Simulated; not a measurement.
**BiB: how the settings move a single-point run**

Aim: see which settings change the result for BiB, by how much, and at what cost. The cell is built on a prototype (CsCl type) and needn't be the phase found in nature.

Computed with an electronic-structure code (reference: DFT, PBE, plane waves, PAW, unless a step's input says otherwise).

7 further runs of the same task are left out: 5 for a known fault of the program, 2 that didn't finish.

### 1 Starting point

Symmetry: Pm-3m, No. 221, cubic system. The conventional cell has a = 3.370 Å, b = 3.370 Å, c = 3.370 Å, α = 90.00°, β = 90.00°, γ = 90.00°. B (site symmetry m-3m) has 8 Bi at 2.92 Å as nearest neighbours. Bi (site symmetry m-3m) is surrounded by 8 B at 2.92 Å.

Structure file:

```cif
data_structure
_symmetry_space_group_name_H-M 'P 1'
_symmetry_Int_Tables_number 1
_cell_length_a 3.3701
_cell_length_b 3.3701
_cell_length_c 3.3701
_cell_angle_alpha 90.000
_cell_angle_beta 90.000
_cell_angle_gamma 90.000
_cell_volume 38.28
loop_
_atom_site_label
_atom_site_type_symbol
_atom_site_fract_x
_atom_site_fract_y
_atom_site_fract_z
_atom_site_occupancy
B1 B 0.00000 0.00000 0.00000 1
Bi1 Bi 0.50000 0.50000 0.50000 1
```

### 2 The reference run

input.yaml reads:

```yaml
crystal:
  lattice:
    - [3.3701289731, 0.0, 0.0]
    - [0.0, 3.3701289731, 0.0]
    - [0.0, 0.0, 3.3701289731]
  atoms:
    - { symbol: B, position: [0.0, 0.0, 0.0] }
    - { symbol: Bi, position: [0.5, 0.5, 0.5] }
kpoints:
  mp_grid: { grid: [6, 6, 6] }
hamiltonian:
  xc: pbe
scf:
  occupations: { method: fermi_dirac, width: 0.02 }
  n_extra_bands: 4
output:
  forces: true
  stress: true
  eigenvalues: true
  write_density: true
  write_potential: true
  elf: true
  volumetric_format: npy
```

The run is started by

```
> dft run input.yaml --threads 4 --pin off --max-ram 3686MiB --backend cpu --events-out ev --progress --plain --runs-dir out
```

The main lines of its log:

```text
[...]
Basis set: ecut = 420 eV, 739 PW (Γ), exchange–correlation on 48×48×48 points (8 copies of the dense FFT grid, shifted against one another)
[...]
k-points: 20 of 216
[...]
SCF iter   1: F=—  HF=-12549.340394 eV  |F-HF|=—  |Δ(HF+E_count)|=         —  Δρ=1.48e-3  dr2=8.49e-4  ethr=1.77e-3  ⟨swp⟩=6.2  Hψ=1404  notcnv=0
preconditioner: auto → none  [insulator: Δε(μ)=0.086 eV  Ē_g=18.604 eV  σ=0.020 eV  W_gap=0.79  n_scr=6 (ndim 8)  ℏωp=25.5 eV  f_vac=0.000  D(μ)=1.78/eV (n_scr^D=18)  ε∞_Penn≈2.9]
SCF iter   2: F=—  HF=-12549.339937 eV  |F-HF|=—  |Δ(HF+E_count)|=   4.58e-4  Δρ=7.10e-4  dr2=1.11e-4  ethr=4.72e-6  ⟨swp⟩=2.3  Hψ=681  notcnv=0  defer=5
[...]
SCF iter   5: F=-12549.340012 eV  HF=-12549.340012 eV  |F-HF|=1.28e-9  |Δ(HF+E_count)|=   4.56e-8  Δρ=3.41e-6  dr2=3.10e-9  ethr=1.35e-9  ⟨swp⟩=2.0  Hψ=425  notcnv=0  defer=5
SCF iter   6: F=-12549.340012 eV  HF=-12549.340012 eV  |F-HF|=8.00e-11  |Δ(HF+E_count)|=  4.49e-10  Δρ=6.01e-7  dr2=9.15e-11  ethr=1.72e-11  ⟨swp⟩=6.6  Hψ=1604  notcnv=0
[...]
SCF converged after 6 iterations
Free energy (F): -12549.340012 eV
[...]
E sigma→0 (E₀):  -12549.338675 eV
[...]
Fermi energy:    11.206964 eV
[...]
  P = ⅓ Tr σ = -0.4578 GPa (-4.578 kbar)
[...]
```

Wall time 0.54 s (4 threads of Intel Xeon Platinum 8375C at 2.90GHz (Ice Lake), shared host); peak memory 0.36 GiB.

### 3 Changing settings: ecutwfc 500

Changes to input.yaml since step 2:

```diff
@@ -19,5 +19,3 @@
   eigenvalues: true
-  write_density: true
-  write_potential: true
-  elf: true
-  volumetric_format: npy
+basis:
+  ecutwfc: 500
```

The run is started by

```
> dft run input.yaml --threads 4 --pin off --max-ram 3686MiB --backend cpu --events-out ev --progress --plain --runs-dir out
```

Output, cut to the lines that bear on the results:

```text
Warning: RAYON_NUM_THREADS=4 ignored (pool sized by the plan → 4); use --threads N
scf.n_extra_bands = 4 over 9 filled bands (N_el = 18.0): the run solves 13 bands
[...]
Pseudopotentials: kind: paw
Pseudopotential: B, paw, valence charge 3, recommended cutoff 420 eV (normal), B.paw
Pseudopotential: Bi, paw, valence charge 15, recommended cutoff 420 eV (normal), Bi.paw
Functional definition: PBE
[...]
Crystal: 2 atoms, lattice volume = 38.277 Å³
Basis set: ecut = 500 eV, 949 PW (Γ), exchange–correlation on 50×50×50 points (8 copies of the dense FFT grid, shifted against one another)
Bands: 13, of which v1, the nominal top of the filled ones, is band 9 counted from 1 (8 counted from 0)
Symmetry: 48 space group operations
Space group: Pm-3m (ITA 221), of the structure as read, at distance tolerance 3.4e-5 Å
k-points: 20 of 216
[...]
SCF iter   1: F=—  HF=-12549.342575 eV  |F-HF|=—  |Δ(HF+E_count)|=         —  Δρ=1.46e-3  dr2=8.23e-4  ethr=1.77e-3  ⟨swp⟩=6.3  Hψ=1415  notcnv=0
[...]
SCF iter   6: F=-12549.342363 eV  HF=-12549.342363 eV  |F-HF|=1.09e-11  |Δ(HF+E_count)|=   1.62e-9  Δρ=3.56e-7  dr2=3.03e-11  ethr=1.17e-11  ⟨swp⟩=3.2  Hψ=999  notcnv=0
[...]
SCF converged after 6 iterations
Free energy (F): -12549.342363 eV
[...]
E sigma→0 (E₀):  -12549.341025 eV
Entropy (-TS):   -0.002676 eV (-1.338 meV/atom)
Fermi energy:    11.206756 eV
[...]
--- Forces (eV/Å), atoms counted from 1 ---
  atom   1  B     -0.00000000     0.00000000     0.00000000
  atom   2  Bi     0.00000000     0.00000000     0.00000000
[...]
--- Stress (GPa, compression-positive) ---
       -0.467822       0.000000       0.000000
        0.000000      -0.467822       0.000000
        0.000000       0.000000      -0.467822
  P = ⅓ Tr σ = -0.4678 GPa (-4.678 kbar)
--- Band table (eV; the first three rows and the last of 20) ---
  k-point 0: bands = ["-11.6563", "-11.6563", "-11.4129", "-11.4129", "-11.4129", "-2.4298", "8.9058", "10.8653", "10.8653", "10.8653", "17.2491", "17.2491", "19.1360"]
[...]
```

Run time: 0.5 s. Hardware: 4 threads of Intel Xeon Platinum 8375C at 2.90GHz (Ice Lake), shared host; peak memory 0.37 GiB.

Changing the cutoff moves the energy by -1.2 meV/atom. More plane waves (500 against 420 eV) lower the energy, so the reference carries about that much basis error.

### 4 Variant: mp_grid.grid [4, 4, 4], mp_grid.shift [0, 0, 0.5], xc hse06

Changes to input.yaml since step 2:

```diff
@@ -9,5 +9,5 @@
 kpoints:
-  mp_grid: { grid: [6, 6, 6] }
+  mp_grid: { grid: [4, 4, 4], shift: [0, 0, 0.5] }
 hamiltonian:
-  xc: pbe
+  xc: hse06
 scf:
@@ -19,5 +19 @@
   eigenvalues: true
-  write_density: true
-  write_potential: true
-  elf: true
-  volumetric_format: npy
```

The run is started by

```
> dft run input.yaml --threads 4 --pin off --max-ram 3686MiB --backend cpu --events-out ev --progress --plain --runs-dir out
```

Output, cut to the lines that bear on the results:

```text
Warning: crystal.symmetry: narrowed to the stabiliser of the k-point mesh — unitary ops 48 → 16; excluded 32 operations that carry a point of the 4×4×4 mesh (shift [0, 0, 0.5]) off the mesh (the run samples exactly the mesh kpoints.mp_grid names, as under crystal.symmetry.detect: false, [...]
Warning: output.stress: scf.convergence.dr2_threshold = 1e-7 eV (the SCF's general default) is looser than the 2e-10 eV advised for a printed stress (1e-10 eV for each atom of the cell: 2). What an SCF threshold leaves in a stress goes as its square root, and in the free energy as the [...]
Warning: output.stress: scf.exx.energy_threshold = 1e-6 eV is looser than the 2e-8 eV advised for a stress under a hybrid functional (1e-8 eV for each atom of the cell: 2). Every SCF of the exchange loop can meet its threshold on dr2 while the loop round them stops early: no threshold on [...]
Warning: RAYON_NUM_THREADS=4 ignored (pool sized by the plan → 4); use --threads N
scf.n_extra_bands = 4 over 9 filled bands (N_el = 18.0): the run solves 13 bands
[...]
[... 3 set-up lines as earlier in the session ...]
Functional definition: HSE06
[...]
SCF 2 stopped early in 9 iterations: F = -12552.789423 eV  dr2 = 1.82e-7
hybrid outer 1: dexx = +4.789e-3 eV, tail = 6.54e-6 eV
[...]
Frozen-core exchange: fock
[...]
SCF iter   5: F=-12552.789380 eV  HF=-12552.789380 eV  |F-HF|=2.18e-11  |Δ(HF+E_count)|=   1.16e-9  Δρ=6.58e-7  dr2=1.09e-8  ethr=3.90e-11  ⟨swp⟩=2.9  Hψ=315  notcnv=0
[...]
hybrid outer 2: dexx = +8.241e-8 eV, tail = 2.35e-8 eV, Δε = 8.84e-4 eV (about 6.81e-5 eV left of the loop's levels)
hybrid SCF converged: 2 outer / 14 inner (+8 warm-up), last move |dexx| = 8.24e-8 eV, tail = 2.35e-8 eV
Stability not checked: this state was not tested for a lower state beside it, because the functional holds exact exchange (a hybrid, or Hartree-Fock), whose exchange loop this test does not read (fock_operator; see scf.lower_state_search)
Free energy (F): -12552.789380 eV
Frozen-core exchange: fock
[...]
E sigma→0 (E₀):  -12552.787942 eV
Entropy (-TS):   -0.002876 eV (-1.438 meV/atom)
Fermi energy:    11.571365 eV
[...]
--- Forces (eV/Å), atoms counted from 1 ---
  atom   1  B     -0.00000000    -0.00000000     0.00000000
  atom   2  Bi     0.00000000     0.00000000     0.00000000
[...]
--- Stress (GPa, compression-positive) ---
       -1.217600       0.000000       0.000000
        0.000000      -1.217600       0.000000
        0.000000       0.000000      -0.548293
  P = ⅓ Tr σ = -0.9945 GPa (-9.945 kbar)
--- Band table (eV; the first three rows and the last of 12) ---
  k-point 0: bands = ["-13.7658", "-13.7215", "-13.5176", "-13.5176", "-13.5139", "-3.8319", "7.1762", "11.0272", "11.0272", "11.0496", "17.7335", "18.1760", "19.5514"]
[...]
```

Wall time 6 s (4 threads of Intel Xeon Platinum 8375C at 2.90GHz (Ice Lake), shared host); peak memory 0.7 GiB.

After a change of functional the difference of the totals has no physical meaning; the pressure goes from -0.5 to -1.0 GPa. The k-point mesh changed too.

### 5 Side by side

```
                                                           run     ending   energy change  pressure (GPa)  gap (eV)  force (eV/Å)  cycles    time
                                                     reference  converged               0            -0.5      0.00          0.00       6  0.54 s
                                                1: ecutwfc 500  converged   -1.2 meV/atom            -0.5      0.00          0.00       6   0.5 s
2: mp_grid.grid [4, 4, 4], mp_grid.shift [0, 0, 0.5], xc hse06  converged  not comparable            -1.0      0.00          0.00      22     6 s
```

Times don't compare one to one where runs were asked for different outputs or read a saved state (see the inputs); cycles may leave out searches for a lower state.

Residual by cycle in the longest SCF loop of each run; runs are numbered as in the table. The quantity is the density residual dr2, in eV.

```
cycle  reference    run 1    run 2
    1     8.5e-4   8.2e-4    0.036
    2     1.1e-4   1.2e-4  0.00277
    3     1.5e-5   1.9e-5   3.7e-4
    4     2.4e-7   3.7e-7   1.1e-4
    5     3.1e-9   2.1e-9   3.2e-4
    6    9.1e-11  3.0e-11   2.2e-5
    7          -        -   1.1e-5
    8          -        -   6.3e-6
    9          -        -   1.8e-7
```

«ecutwfc 500» moves the energy by -1.2 meV/atom. Of the variants the dearest is «mp_grid.grid [4, 4, 4], mp_grid.shift [0, 0, 0.5], xc hse06» (6 s), the cheapest «ecutwfc 500» (0.5 s), on a shared host.
